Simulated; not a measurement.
**FH7N2Si2: geometry optimisation, by script**

What geometry does FH7N2Si2 take? Wanted for FH7N2Si2: a geometry optimisation. SMILES: N[SiH2][SiH](N)F.

Program: an electronic-structure code, driven from Python. Level of theory: CAM-B3LYP/cc-pVDZ. These are calculated values, not measurements.

## (1) Starting point

Bond lengths: N1–Si2 1.752 Å, Si2–Si3 2.401 Å, Si3–N4 1.741 Å, Si3–F5 1.589 Å, N1–H6 1.011 Å, N1–H7 1.002 Å, Si2–H8 1.469 Å, Si2–H9 1.453 Å, Si3–H10 1.476 Å, N4–H11 1.064 Å, N4–H12 0.999 Å. Angles (14 of 18 angles, heavy atoms first): N1–Si2–Si3 112.5°, Si2–Si3–N4 111.5°, Si2–Si3–F5 111.2°, N4–Si3–F5 104.9°, N1–Si2–H8 105.9°, N1–Si2–H9 104.8°, Si3–Si2–H8 112.0°, Si3–Si2–H9 111.1°, Si2–N1–H6 106.4°, Si2–N1–H7 105.3°, Si2–Si3–H10 111.8°, N4–Si3–H10 107.9°, F5–Si3–H10 109.1°, Si3–N4–H11 106.8°.

No structure file is read: the coordinates are typed or built in the script.

## (2) The script

Contents of fh7n2si2.py:

```python
# -*- coding: utf-8 -*-
import dft as az
from ase import Atoms
import numpy as np


def main():
    atoms = Atoms(["N", "Si", "Si", "N", "F", "H", "H", "H", "H", "H", "H", "H"], positions=[
        [-1.843, -0.7145, -0.441],
        [-0.5872, -0.7833, 0.7789],
        [1.4095, 0.3687, 0.1083],
        [1.0414, 1.8742, -0.6857],
        [2.2259, -0.4713, -0.9652],
        [-1.5214, -1.2796, -1.215],
        [-2.6215, -1.2087, -0.0479],
        [-0.3429, -2.2112, 1.0249],
        [-1.1766, -0.1652, 1.9539],
        [2.286, 0.6638, 1.2587],
        [0.6322, 1.6292, -1.6371],
        [0.3155, 2.3528, -0.1936],
    ])
    system = az.Crystal.molecule_from_ase(atoms)

    calculation = (
        system.calculation()
        .basis(gaussian="cc-pVDZ")
        .functional("CAM-B3LYP")
    )
    symbols = [site.symbol for site in system.cartesian_sites]
    start = np.array([site.position_ang for site in system.cartesian_sites], dtype=float)
    def progress(event):
        if event["event"] == "relax_step":
            row = event["data"]
            print(f"step {row['step']:3d}  E = {row['lagrangian_ev']:.6f} eV  largest force component {row['allowed_force_max_ev_ang']:.4f} eV/A")


    data = calculation.relax(force_tolerance=0.02, max_steps=100).session().plan().execute(on_event=progress).report
    end = np.array(data["positions_ang"])

    print(f"E = {data['free_energy_ev']:.6f} eV = {data['free_energy_ev'] / 27.211386246:.7f} Ha")
    print("converged:", data["converged"], " doubts:", data["published_state_doubts"] or "none")

    print("final positions (A) and the move of each atom")
    for symbol, xyz, old in zip(symbols, end, start):
        print(f"{symbol:2s} {xyz[0]:10.5f} {xyz[1]:10.5f} {xyz[2]:10.5f}   {np.linalg.norm(xyz - old):7.4f}")


if __name__ == "__main__":
    main()
```

## (3) The input behind the calls

The engine receives this input:

```yaml
crystal:
  periodic: [false, false, false]
  atoms:
    - { symbol: "N", position_ang: [-1.843, -0.7145, -0.441] }
    - { symbol: Si, position_ang: [-0.5872, -0.7833, 0.7789] }
    - { symbol: Si, position_ang: [1.4095, 0.3687, 0.1083] }
    - { symbol: "N", position_ang: [1.0414, 1.8742, -0.6857] }
    - { symbol: F, position_ang: [2.2259, -0.4713, -0.9652] }
    - { symbol: H, position_ang: [-1.5214, -1.2796, -1.215] }
    - { symbol: H, position_ang: [-2.6215, -1.2087, -0.0479] }
    - { symbol: H, position_ang: [-0.3429, -2.2112, 1.0249] }
    - { symbol: H, position_ang: [-1.1766, -0.1652, 1.9539] }
    - { symbol: H, position_ang: [2.286, 0.6638, 1.2587] }
    - { symbol: H, position_ang: [0.6322, 1.6292, -1.6371] }
    - { symbol: H, position_ang: [0.3155, 2.3528, -0.1936] }
basis:
  gaussian:
    orbitals: cc-pVDZ
hamiltonian:
  xc: cam_b3lyp
relax:
  f_tol: 0.02
  max_steps: 100
```

## (4) Launch

The run is started by

```bash
$ python fh7n2si2.py
```

Output:

```text
step   1  E = -21566.517417 eV  largest force component 1.9985 eV/A
step   2  E = -21566.779736 eV  largest force component 0.8523 eV/A
step   3  E = -21566.854750 eV  largest force component 0.5499 eV/A
step   4  E = -21566.902929 eV  largest force component 0.3127 eV/A
step   5  E = -21566.937212 eV  largest force component 0.4457 eV/A
step   6  E = -21566.976570 eV  largest force component 0.2630 eV/A
step   7  E = -21567.005756 eV  largest force component 0.1288 eV/A
step   8  E = -21566.997819 eV  largest force component 1.1150 eV/A
step   9  E = -21567.025128 eV  largest force component 0.1523 eV/A
step  10  E = -21567.037342 eV  largest force component 0.4646 eV/A
step  11  E = -21567.047636 eV  largest force component 0.2803 eV/A
step  12  E = -21567.078796 eV  largest force component 0.5506 eV/A
step  13  E = -21567.098842 eV  largest force component 0.1437 eV/A
step  14  E = -21567.101349 eV  largest force component 0.1676 eV/A
step  15  E = -21567.103796 eV  largest force component 0.1282 eV/A
step  16  E = -21567.104803 eV  largest force component 0.0467 eV/A
step  17  E = -21567.104696 eV  largest force component 0.0757 eV/A
step  18  E = -21567.105022 eV  largest force component 0.0053 eV/A
step  19  E = -21567.105297 eV  largest force component 0.0118 eV/A
step  20  E = -21567.105622 eV  largest force component 0.0287 eV/A
step  21  E = -21567.105759 eV  largest force component 0.0213 eV/A
step  22  E = -21567.105736 eV  largest force component 0.0362 eV/A
step  23  E = -21567.105920 eV  largest force component 0.0155 eV/A
E = -21567.106064 eV = -792.5765291 Ha
converged: True  doubts: none
final positions (A) and the move of each atom
N    -1.64755   -0.75401   -0.54147    0.2233
Si   -0.57004   -0.89257    0.84642    0.1296
Si    1.30612    0.34734    0.20201    0.1412
N     0.65284    1.77589   -0.49947    0.4420
F     2.16170   -0.58203   -0.88086    0.1533
H    -1.32104   -1.19913   -1.39757    0.2828
H    -2.61643   -1.02845   -0.39031    0.3870
H    -0.21864   -2.29180    1.26323    0.2806
H    -1.27279   -0.24790    1.99678    0.1339
H     2.30582    0.72716    1.23838    0.0694
H    -0.20517    1.68155   -1.03719    1.0314
H     1.24307    2.51886   -0.86075    1.1546
```

Wall time 3 min (1 thread of Arm Neoverse V1, shared host); peak memory 0.4 GiB.

## (5) The run's own record

The report of the run holds:

```csv
item,value
SCF cycles in all,186
orbitals,113
total energy (eV),-21567.10606
```

## (6) The relaxation, step by step

Step by step:

| step | E - E(step 1) (eV) | largest force component (eV/Å) |
| --- | --- | --- |
| 1 | 0.0000 | 1.9985 |
| 2 | -0.2623 | 0.8523 |
| 3 | -0.3373 | 0.5499 |
| 4 | -0.3855 | 0.3127 |
| 5 | -0.4198 | 0.4457 |
| 6 | -0.4592 | 0.2630 |
| 7 | -0.4883 | 0.1288 |
| 8 | -0.4804 | 1.1150 |
| 9 | -0.5077 | 0.1523 |
| 10 | -0.5199 | 0.4646 |
| 11 | -0.5302 | 0.2803 |
| 12 | -0.5614 | 0.5506 |
| 13 | -0.5814 | 0.1437 |
| 14 | -0.5839 | 0.1676 |
| 15 | -0.5864 | 0.1282 |
| 16 | -0.5874 | 0.0467 |
| 17 | -0.5873 | 0.0757 |
| 18 | -0.5876 | 0.0053 |
| 19 | -0.5879 | 0.0118 |
| 20 | -0.5882 | 0.0287 |
| 21 | -0.5883 | 0.0213 |
| 22 | -0.5883 | 0.0362 |
| 23 | -0.5885 | 0.0155 |

Step 1 is the start. Steps 8, 17, 22 were tried and not accepted.

Before: Bond lengths: N1–Si2 1.752 Å, Si2–Si3 2.401 Å, Si3–N4 1.741 Å, Si3–F5 1.589 Å, N1–H6 1.011 Å, N1–H7 1.002 Å, Si2–H8 1.469 Å, Si2–H9 1.453 Å, Si3–H10 1.476 Å, N4–H11 1.064 Å, N4–H12 0.999 Å. Angles (14 of 18 angles, heavy atoms first): N1–Si2–Si3 112.5°, Si2–Si3–N4 111.5°, Si2–Si3–F5 111.2°, N4–Si3–F5 104.9°, N1–Si2–H8 105.9°, N1–Si2–H9 104.8°, Si3–Si2–H8 112.0°, Si3–Si2–H9 111.1°, Si2–N1–H6 106.4°, Si2–N1–H7 105.3°, Si2–Si3–H10 111.8°, N4–Si3–H10 107.9°, F5–Si3–H10 109.1°, Si3–N4–H11 106.8°.

After: Bond lengths: N1–Si2 1.763 Å, Si2–Si3 2.339 Å, Si3–N4 1.720 Å, Si3–F5 1.664 Å, N1–H6 1.019 Å, N1–H7 1.018 Å, Si2–H8 1.502 Å, Si2–H9 1.494 Å, Si3–H10 1.489 Å, N4–H11 1.017 Å, N4–H12 1.015 Å. Angles (14 of 18 angles, heavy atoms first): N1–Si2–Si3 103.4°, Si2–Si3–N4 104.4°, Si2–Si3–F5 107.2°, N4–Si3–F5 113.2°, N1–Si2–H8 115.8°, N1–Si2–H9 106.5°, Si3–Si2–H8 112.5°, Si3–Si2–H9 111.1°, Si2–N1–H6 115.6°, Si2–N1–H7 116.3°, Si2–Si3–H10 118.8°, N4–Si3–H10 109.1°, F5–Si3–H10 104.5°, Si3–N4–H11 117.3°.

## (7) What came out

| quantity | value |
| --- | --- |
| total energy | -21567.1061 eV |
| dipole moment | 2.02 D |
| moves of the relaxation | 19 |
| energy gained | 0.589 eV |
| last largest force component | 0.0155 eV/Å |

What this shows: After 19 moves the largest shift is 1.155 Å, of atom 12 (H). The end point is the stationary point reached from this start; no frequency run checks that it is a minimum, and the basis set is modest.
